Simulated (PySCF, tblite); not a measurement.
# C₇H₇PS: geometry, infrared bands and NMR shifts

What infrared bands and NMR shifts should C₇H₇PS (`CC#CPc1cccs1`) show?

Computed with tblite 0.8.0 and PySCF 2.14.0, with density-fitted response routines of our own, on a single molecule in the gas phase. Atoms are numbered from 0 throughout.

### 1 The molecule as given

16 atoms, charge 0, multiplicity 1; geometry from: force field or distance geometry start.

Bonds of the start (Å): C0–C1 1.47, C1–C2 1.21, C2–P3 1.81, P3–C4 1.83, C4–C5 1.36, C5–C6 1.34, C6–C7 1.36, C7–S8 1.66, S8–C4 1.65, C0–H9 1.10, C0–H10 1.11, C0–H11 1.10, P3–H12 1.46, C5–H13 1.12, C6–H14 1.11, C7–H15 1.10.

### 2 Geometry optimisation with GFN2-xTB

The job: settings as JSON, then the geometry in Å.

```
{"job": {"kind": "relax", "xc": "GFN2-xTB", "basis": "xTB"}, "charge": 0, "multiplicity": 1}
C      3.810400    -0.224800    -0.519500
C      2.571100    -0.452100     0.241100
C      1.579900    -0.642500     0.905300
P      0.086500    -0.917500     1.887800
C     -1.377800    -0.279700     0.996600
C     -1.536000     0.936800     0.408500
C     -2.700000     1.180200    -0.200800
C     -3.611300     0.164700    -0.162800
S     -2.814500    -1.020000     0.675100
H      4.230300    -1.165000    -0.904300
H      3.538500     0.422500    -1.381100
H      4.562700     0.330600     0.065600
H     -0.077900    -2.353900     2.102200
H     -0.708100     1.693800     0.445100
H     -2.943000     2.143000    -0.701400
H     -4.618500     0.192900    -0.601200
```

Run with:

```sh
OMP_NUM_THREADS=1 python probes_run.py task.json out
```

This one command runs all jobs of the session in turn.

Output:

```text
step      E/eV     max force
  0    -657.84030    5.989
  1    -658.48428    2.138
  2    -658.66562    3.021
  3    -658.77490    2.074
  4    -658.87905    0.900
  5    -658.96404    0.768
  6    -659.02022    0.726
  7    -659.07731    0.775
  8    -659.10549    0.383
  9    -659.12421    0.362
 10    -659.14347    0.365
 11    -659.15910    0.326
 12    -659.16812    0.261
 13    -659.17430    0.202
 14    -659.18117    0.260
 15    -659.18877    0.217
 16    -659.19468    0.166
 17    -659.19814    0.156
 18    -659.20035    0.137
 19    -659.20241    0.119
 20    -659.20432    0.110
 21    -659.20598    0.097
 22    -659.20745    0.086
 23    -659.20873    0.095
 24    -659.20969    0.082
 25    -659.21037    0.068
 26    -659.21086    0.047
 27    -659.21121    0.047
 28    -659.21150    0.044
 29    -659.21181    0.062
 30    -659.21228    0.066
 31    -659.21288    0.063
 32    -659.21341    0.052
 33    -659.21373    0.041
 34    -659.21393    0.035
 35    -659.21410    0.034
 36    -659.21426    0.033
 37    -659.21437    0.023
 38    -659.21445    0.028
 39    -659.21456    0.027
 40    -659.21469    0.031
 41    -659.21481    0.030
 42    -659.21490    0.029
 43    -659.21500    0.034
 44    -659.21515    0.046
 45    -659.21542    0.059
 46    -659.21579    0.057
 47    -659.21613    0.053
 48    -659.21634    0.042
 49    -659.21646    0.034
 50    -659.21657    0.037
 51    -659.21670    0.039
 52    -659.21684    0.038
 53    -659.21702    0.049
 54    -659.21728    0.050
 55    -659.21762    0.046
 56    -659.21797    0.047
 57    -659.21821    0.044
 58    -659.21839    0.039
 59    -659.21856    0.031
 60    -659.21878    0.045
 61    -659.21904    0.045
 62    -659.21926    0.048
 63    -659.21947    0.054
 64    -659.21970    0.048
 65    -659.22001    0.057
 66    -659.22036    0.055
 67    -659.22067    0.040
 68    -659.22093    0.046
 69    -659.22118    0.046
 70    -659.22146    0.055
 71    -659.22170    0.041
 72    -659.22183    0.022
 73    -659.22189    0.017
 74    -659.22192    0.018
 75    -659.22194    0.013
 76    -659.22197    0.012
 77    -659.22199    0.009
```

Relaxation path: (not every step is listed)

```csv
step,energy from step 0 (eV),largest force (eV/Å)
0,0.0000,5.9894
1,-0.6440,2.1382
2,-0.8253,3.0212
3,-0.9346,2.0745
4,-1.0388,0.8999
5,-1.1237,0.7680
6,-1.1799,0.7262
7,-1.2370,0.7748
8,-1.2652,0.3833
14,-1.3409,0.2602
20,-1.3640,0.1098
26,-1.3706,0.0474
32,-1.3731,0.0524
38,-1.3742,0.0278
44,-1.3749,0.0463
50,-1.3763,0.0366
56,-1.3777,0.0465
62,-1.3790,0.0483
68,-1.3806,0.0456
72,-1.3815,0.0223
73,-1.3816,0.0169
74,-1.3816,0.0179
75,-1.3816,0.0130
76,-1.3817,0.0124
77,-1.3817,0.0091
```

Distances of close pairs at the start and the end, largest changes first:

| bond | before (Å) | after (Å) | change (Å) |
| --- | --- | --- | --- |
| C4–S8 | 1.648 | 1.737 | +0.089 |
| C5–C6 | 1.336 | 1.411 | +0.075 |
| C7–S8 | 1.655 | 1.718 | +0.063 |
| P3–H12 | 1.462 | 1.404 | -0.057 |
| C2–P3 | 1.809 | 1.762 | -0.047 |
| C5–H13 | 1.122 | 1.076 | -0.046 |
| C6–H14 | 1.112 | 1.075 | -0.037 |
| C0–C1 | 1.472 | 1.444 | -0.027 |

The next job starts from the end point, and lists it.

### 3 Infrared spectrum with GFN2-xTB

The job: settings as JSON, then the geometry in Å.

```
{"job": {"kind": "ir", "xc": "GFN2-xTB", "basis": "xTB"}, "charge": 0, "multiplicity": 1}
C      3.520756    -0.149994    -0.518786
C      2.383385    -0.414570     0.331213
C      1.412089    -0.673665     0.995679
P      0.061320    -0.927777     2.097541
C     -1.250214    -0.274391     1.016792
C     -1.282714     0.943865     0.403210
C     -2.495855     1.187077    -0.275190
C     -3.378778     0.164511    -0.151105
S     -2.748597    -1.124020     0.794375
H      3.932903    -1.087607    -0.891318
H      3.215263     0.463079    -1.366504
H      4.291427     0.377950     0.042436
H     -0.148381    -2.269873     1.740613
H     -0.455693     1.631803     0.428368
H     -2.698901     2.084682    -0.831390
H     -4.365610     0.077875    -0.559860
```

Output:

```text
mode    cm-1     km/mol
  1     -27.7      0.02
  2      -8.0      0.38
  3      48.6      0.37
  4     156.9      1.87
  5     162.0      0.36
  6     191.0      1.12
  7     248.7      2.65
  8     284.9      0.29
  9     315.5      0.49
 10     395.6      3.16
 11     448.9      7.60
 12     529.2      0.30
 13     574.6     17.43
 14     639.7      0.99
 15     726.9      7.42
 16     736.1     14.99
 17     809.5      8.31
 18     822.2     11.56
 19     839.3     43.84
 20     846.6      0.15
 21     852.7      3.36
 22     968.8     11.12
 23    1016.6      5.84
 24    1019.8      9.50
 25    1073.9      0.75
 26    1091.2      3.11
 27    1104.3      4.50
 28    1181.8      2.98
 29    1330.5      3.76
 30    1383.9      2.01
 31    1439.2     15.02
 32    1448.3      5.88
 33    1449.5      6.37
 34    1536.2      3.15
 35    2216.5    129.66
 36    2321.4    113.77
 37    3002.6     18.63
 38    3003.0     16.01
 39    3010.0     25.97
 40    3119.8     12.08
 41    3130.5     23.32
 42    3165.1      9.16
```

The strongest bands and the atoms that carry them (share of the mass-weighted mode):

| cm⁻¹ | km/mol | atoms |
| --- | --- | --- |
| 575 | 17.4 | P3 50 %, C0 26 % |
| 839 | 43.8 | H12 43 %, C7 30 % |
| 2216 | 129.7 | H12 96 % |
| 2321 | 113.8 | C1 53 %, C2 45 % |
| 3003 | 18.6 | H11 58 %, H9 29 % |
| 3003 | 16.0 | H10 57 %, H9 31 % |
| 3010 | 26.0 | H9 34 %, H11 33 %, H10 31 % |
| 3130 | 23.3 | H14 68 %, H13 22 % |

### 4 Chemical shifts: PBE0/pcSseg-1

Settings changed since step 3:

```diff
@@ -1,2 +1,2 @@
-{"job": {"kind": "ir", "xc": "GFN2-xTB", "basis": "xTB"}, "charge": 0, "multiplicity": 1}
+{"job": {"kind": "nmr", "xc": "PBE0", "basis": "pcSseg-1"}, "charge": 0, "multiplicity": 1}
 C      3.520756    -0.149994    -0.518786
```

With the program's defaults for keys left out, this is: GIAO PBE0/pcSseg-1 NMR shielding, non-relativistic, gas phase.

Output:

```text
coarse grid: 15192 points
cycle   1  E = -1009.6440235718  dE =  1.561e+00  |g| = 4.631e-01  |ddm| = 4.435e+00
cycle   2  E = -1009.6052373371  dE =  3.879e-02  |g| = 5.836e-01  |ddm| = 1.483e+00
cycle   3  E = -1009.6964893412  dE = -9.125e-02  |g| = 1.211e-01  |ddm| = 1.032e+00
cycle   4  E = -1009.7005003798  dE = -4.011e-03  |g| = 3.734e-02  |ddm| = 2.015e-01
cycle   5  E = -1009.7008563869  dE = -3.560e-04  |g| = 9.916e-03  |ddm| = 5.382e-02
cycle   6  E = -1009.7008795015  dE = -2.311e-05  |g| = 3.745e-03  |ddm| = 1.812e-02
cycle   7  E = -1009.7008824823  dE = -2.981e-06  |g| = 1.206e-03  |ddm| = 4.256e-03
final grid: 139736 points
cycle   8  E = -1009.7594969779  dE = -2.648e-05  |g| = 9.160e-03  |ddm| = 4.039e-02
cycle   9  E = -1009.7594718909  dE =  2.509e-05  |g| = 1.318e-02  |ddm| = 2.528e-02
cycle  10  E = -1009.7595176120  dE = -4.572e-05  |g| = 1.862e-03  |ddm| = 1.841e-02
cycle  11  E = -1009.7595185506  dE = -9.385e-07  |g| = 4.531e-04  |ddm| = 2.458e-03
cycle  12  E = -1009.7595185936  dE = -4.304e-08  |g| = 2.109e-04  |ddm| = 6.068e-04
cycle  13  E = -1009.7595186038  dE = -1.018e-08  |g| = 6.766e-05  |ddm| = 2.244e-04
cycle  14  E = -1009.7595186048  dE = -1.018e-09  |g| = 2.200e-05  |ddm| = 7.957e-05
cycle  15  E = -1009.7595186050  dE = -1.337e-10  |g| = 2.820e-06  |ddm| = 3.561e-05
converged SCF energy = -1009.7595186050

GIAO shielding tensors (ppm)
atom      isotropic    diamagn.    paramagn.     s11        s22        s33       span
  0 C      180.661     253.589     -72.928    172.199    172.865    196.918     24.719
  1 C       76.765     271.117    -194.352    -15.177     -0.734    246.206    261.383
  2 C      107.597     272.126    -164.528     13.988     32.149    276.655    262.666
  3 P      437.105     964.645    -527.541    374.197    424.160    512.958    138.761
  4 C       41.454     266.981    -225.527    -35.030     26.262    133.130    168.161
  5 C       49.634     251.244    -201.610    -39.302     37.998    150.207    189.509
  6 C       54.700     253.887    -199.187    -27.594     41.636    150.059    177.653
  7 C       52.081     263.363    -211.282    -35.071     50.326    140.988    176.060
  8 S      255.627    1057.218    -801.591     82.507    304.526    379.846    297.339
  9 H       29.579      27.781       1.799     24.434     27.708     36.596     12.162
 10 H       29.554      33.253      -3.699     24.179     28.595     35.888     11.709
 11 H       29.533      26.040       3.494     24.446     27.652     36.503     12.057
 12 H       26.077      27.458      -1.381     20.384     27.045     30.803     10.418
 13 H       24.228      34.392     -10.165     20.713     23.812     28.159      7.446
 14 H       24.510      31.344      -6.834     21.468     24.873     27.189      5.721
 15 H       24.583      30.565      -5.983     21.662     24.343     27.743      6.081
```

Run time: 87 s. Hardware: 1 thread, shared host.

Shifts follow as δ = σ(reference) − σ, with reference shieldings (ppm) from runs at the same level and on the same kind of geometry: ¹H TMS 31.72, ¹³C TMS 186.9, ³¹P H3PO4 318.4, ³³S CS2 504. The references are single molecules in the gas phase. Atoms listed in one row are averaged.

```csv
atoms,environment,σ (ppm),δ (ppm),δ scaled to CDCl3
C4,substituted aromatic carbon next to the ring sulfur,41.5,145.5,135.7
C5,aromatic CH,49.6,137.3,132.1
C7,aromatic CH next to the ring sulfur,52.1,134.8,125.3
C6,aromatic CH,54.7,132.2,127.1
C1,alkyne carbon,76.8,110.2,105.6
C2,alkyne carbon,107.6,79.3,75.5
C0,propargylic methyl carbon,180.7,6.3,4.2
H13,hydrogen on an aromatic CH,24.23,7.49,7.17
H14,hydrogen on an aromatic CH,24.51,7.21,6.90
H15,hydrogen on an aromatic CH next to the ring sulfur,24.58,7.13,6.83
H12,hydrogen on a phosphorus bonded to 2 C,26.08,5.64,–
"H9, H10, H11",hydrogen on a propargylic methyl carbon,29.56,2.16,2.14
P3,"phosphorus bonded to 2 C, H",437.1,-118.7,–
S8,aromatic ring sulfur,256,248,–
```

The scaled column applies a straight-line fit of computed shieldings to shifts measured in CDCl3, with any fitted terms for Cl, Br or S neighbours (root-mean-square error 0.16 ppm for H, 1.9 ppm for C).

Charges from the same density, by scheme (e):

```
atoms  Mulliken    IAO  Hirshfeld  ESP fit
   C0     -0.17  -0.44      -0.09    -0.54
   C1     -0.28  -0.01      -0.03     0.17
   C2     -0.30  -0.32      -0.14    -0.28
   P3      0.55   0.46       0.15    -0.04
   C4     -0.62  -0.35      -0.09    -0.10
   C5      0.01  -0.18      -0.08    -0.02
   C6     -0.05  -0.18      -0.07    -0.33
   C7     -0.28  -0.32      -0.09    -0.17
   S8      0.29   0.33       0.10     0.04
```

Mayer bond orders: C0–C1 1.19, C1–C2 2.76, C2–P3 0.92, P3–C4 0.87, C4–C5 1.56, C5–C6 1.28, C6–C7 1.59, C7–S8 1.17, S8–C4 1.15.

Ring of atoms C4, C5, C6, C7, S8: NICS(0) -12.0, NICS(1) -10.9, NICS(1)zz -25.7 ppm.

### 5 Results

| quantity | value |
| --- | --- |
| strongest single infrared mode (GFN2-xTB) | 2216 cm⁻¹, 130 km/mol |
| zero-point energy (GFN2-xTB) | 69.5 kcal/mol |
| ¹³C shifts against TMS (PBE0/pcSseg-1) | 145.5, 137.3, 134.8, 132.2, 110.2, 79.3, 6.3 ppm |
| ¹H shifts against TMS (PBE0/pcSseg-1) | 7.49, 7.21, 7.13, 5.64, 2.16 ppm |
| ³¹P shifts against H3PO4 (PBE0/pcSseg-1) | -118.7 ppm |
| ³³S shifts against CS2 (PBE0/pcSseg-1) | 248 ppm |

In words: Relaxing lowered the energy by 1.382 eV in 77 steps; the bonded pair that moved most is C4–S8, from 1.648 to 1.737 Å. The lowest mode is imaginary (28i cm⁻¹), so the xTB geometry is not a minimum. The strongest single mode, at 2216 cm⁻¹, moves mainly H12. GFN2-xTB is a fitted tight-binding method: band positions and strengths are rough. Its intensities can rank the bands wrongly. At PBE0/pcSseg-1: The largest span, 297 ppm, is at S8, where the paramagnetic term is -802 ppm. NICS(1)zz of -26 ppm above the planar ring from C4 marks a diatropic (aromatic) ring current.
